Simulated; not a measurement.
# CH5AlO3: trial inputs and their diagnosis

Aim: try 3 inputs for CH5AlO3 as typed, read how each ends, and find what has to change.

The runs use an electronic-structure code, Gaussian basis; the settings change from run to run.

### Step 1. The relaxed structure

The geometry comes from an earlier relaxation with PBE0-D4 in a triple-zeta def2 set; it is a stationary point, not always the lowest conformer.

SMILES `C[O][Al]([OH])[OH]`, 10 atoms, charge 0, spin multiplicity 1.

Atoms are counted from 1 here; the program's logs count them from 0.

Bond lengths: C1–O2 1.399 Å, C1–H6 1.096 Å, C1–H7 1.095 Å, C1–H8 1.095 Å, O2–Al3 1.678 Å, Al3–O4 1.689 Å, Al3–O5 1.689 Å, O4–H9 0.955 Å, O5–H10 0.955 Å. Angles: O2–C1–H6 112.5°, O2–C1–H7 110.0°, O2–C1–H8 110.0°, H6–C1–H7 108.1°, H6–C1–H8 108.1°, H7–C1–H8 107.9°, C1–O2–Al3 134.3°, O2–Al3–O4 120.5°, O2–Al3–O5 119.4°, O4–Al3–O5 120.1°, Al3–O4–H9 122.3°, Al3–O5–H10 122.5°.

### Step 2. Input 1

Contents of in.yaml:

```yaml
crystal:
  periodic: [false, false, false]
  atoms:
    - {symbol: C, position_ang: [-0.667024, 1.034627, 1.346314]}
    - {symbol: O, position_ang: [-0.411970, -0.190950, 0.721105]}
    - {symbol: Al, position_ang: [0.352916, -0.643785, -0.701816]}
    - {symbol: O, position_ang: [0.467466, -2.273109, -1.132689]}
    - {symbol: O, position_ang: [1.010479, 0.545298, -1.704944]}
    - {symbol: H, position_ang: [-0.278326, 1.885912, 0.775795]}
    - {symbol: H, position_ang: [-0.206922, 1.051622, 2.339910]}
    - {symbol: H, position_ang: [-1.745860, 1.173435, 1.473098]}
    - {symbol: H, position_ang: [0.107069, -2.971642, -0.589416]}
    - {symbol: H, position_ang: [1.455175, 0.337492, -2.524558]}
basis:
  gaussian: {orbitals: "6-31++G**"}
hamiltonian: {xc: {name: revPBE}}
accuracy: high
scf: {max_iter: 3}
output: {forces: true}
```

Command:

```bash
$ dft run in.yaml --threads 4 --pin off --events-out ev --progress --plain --max-ram 10444MiB
```

The log of the run:

```text
Error: invalid value for `basis.gaussian`: such a run doesn't read scf.max_iter; remove what it names
```

It took 0.05 s on 4 threads of Arm Neoverse V1, shared host.

**Diagnosis.** The program refused the input. The input holds a key that doesn't belong there. Fix: remove the key, or spell it as the input reference has it.

### Step 3. Input 2

Contents of in.yaml:

```yaml
crystal:
  periodic: [true, true, true]
  atoms:
    - {symbol: C, position_ang: [-0.667024, 1.034627, 1.346314]}
    - {symbol: O, position_ang: [-0.411970, -0.190950, 0.721105]}
    - {symbol: Al, position_ang: [0.352916, -0.643785, -0.701816]}
    - {symbol: O, position_ang: [0.467466, -2.273109, -1.132689]}
    - {symbol: O, position_ang: [1.010479, 0.545298, -1.704944]}
    - {symbol: H, position_ang: [-0.278326, 1.885912, 0.775795]}
    - {symbol: H, position_ang: [-0.206922, 1.051622, 2.339910]}
    - {symbol: H, position_ang: [-1.745860, 1.173435, 1.473098]}
    - {symbol: H, position_ang: [0.107069, -2.971642, -0.589416]}
    - {symbol: H, position_ang: [1.455175, 0.337492, -2.524558]}
basis:
  gaussian: {orbitals: "6-31++G**"}
hamiltonian: {xc: {name: B97M-V}}
output: {forces: true}
```

The command is unchanged.

The log of the run:

```text
Error: YAML parse error: error: line 2 column 3: crystal: missing field `lattice` (a structure is typed as `lattice` and `atoms`, a molecule's as `atoms` in Å alone, or read from a run's directory, `checkpoint`)
 --> <input>:2:3
  |
1 | crystal:
2 |   periodic: [true, true, true]
  |   ^ crystal: missing field `lattice` (a structure is typed as `lattice` and `atoms`, a molecule's as `atoms` in Å alone, or read from a run's directory, `checkpoint`)
3 |   atoms:
4 |     - {symbol: C, position_ang: [-0.667024, 1.034627, 1.346314]}
  |
```

Run time: 0.05 s. Hardware: 4 threads of Arm Neoverse V1, shared host.

Diagnosis: The program refused the input. The molecule is marked periodic without a cell. To mend it, set periodic to false, or give a lattice.

### Step 4. Input 3

Contents of in.yaml:

```yaml
crystal:
  periodic: [true, true, true]
  atoms:
    - {symbol: C, position_ang: [-0.667024, 1.034627, 1.346314]}
    - {symbol: O, position_ang: [-0.411970, -0.190950, 0.721105]}
    - {symbol: Al, position_ang: [0.352916, -0.643785, -0.701816]}
    - {symbol: O, position_ang: [0.467466, -2.273109, -1.132689]}
    - {symbol: O, position_ang: [1.010479, 0.545298, -1.704944]}
    - {symbol: H, position_ang: [-0.278326, 1.885912, 0.775795]}
    - {symbol: H, position_ang: [-0.206922, 1.051622, 2.339910]}
    - {symbol: H, position_ang: [-1.745860, 1.173435, 1.473098]}
    - {symbol: H, position_ang: [0.107069, -2.971642, -0.589416]}
    - {symbol: H, position_ang: [1.455175, 0.337492, -2.524558]}
basis:
  gaussian: {orbitals: def2-SVP, fitting: {mean_field: def2-universal-jkfit}, point_charges: [{charge: 1.00, position_ang: [4.086, -0.868, -0.354]}]}
hamiltonian: {xc: {name: B3LYP}, dispersion: d3bj}
```

The command is unchanged.

The log of the run:

```text
Error: YAML parse error: error: line 2 column 3: crystal: missing field `lattice` (a structure is typed as `lattice` and `atoms`, a molecule's as `atoms` in Å alone, or read from a run's directory, `checkpoint`)
 --> <input>:2:3
  |
1 | crystal:
2 |   periodic: [true, true, true]
  |   ^ crystal: missing field `lattice` (a structure is typed as `lattice` and `atoms`, a molecule's as `atoms` in Å alone, or read from a run's directory, `checkpoint`)
3 |   atoms:
4 |     - {symbol: C, position_ang: [-0.667024, 1.034627, 1.346314]}
  |
```

Wall time 0.05 s (4 threads of Arm Neoverse V1, shared host).

What is wrong: The program refused the input. The molecule is marked periodic without a cell. 

### Step 5. Summary

```csv
input,level,ended,cause,time
1,revPBE/6-31++G**,refused,the input holds a key that doesn't belong there,0.05 s
2,B97M-V/6-31++G**,refused,the molecule is marked periodic without a cell,0.05 s
3,B3LYP/def2-SVP,refused,the molecule is marked periodic without a cell,0.05 s
```

**Reading.** 3 refused. A refusal costs next to no computing time.
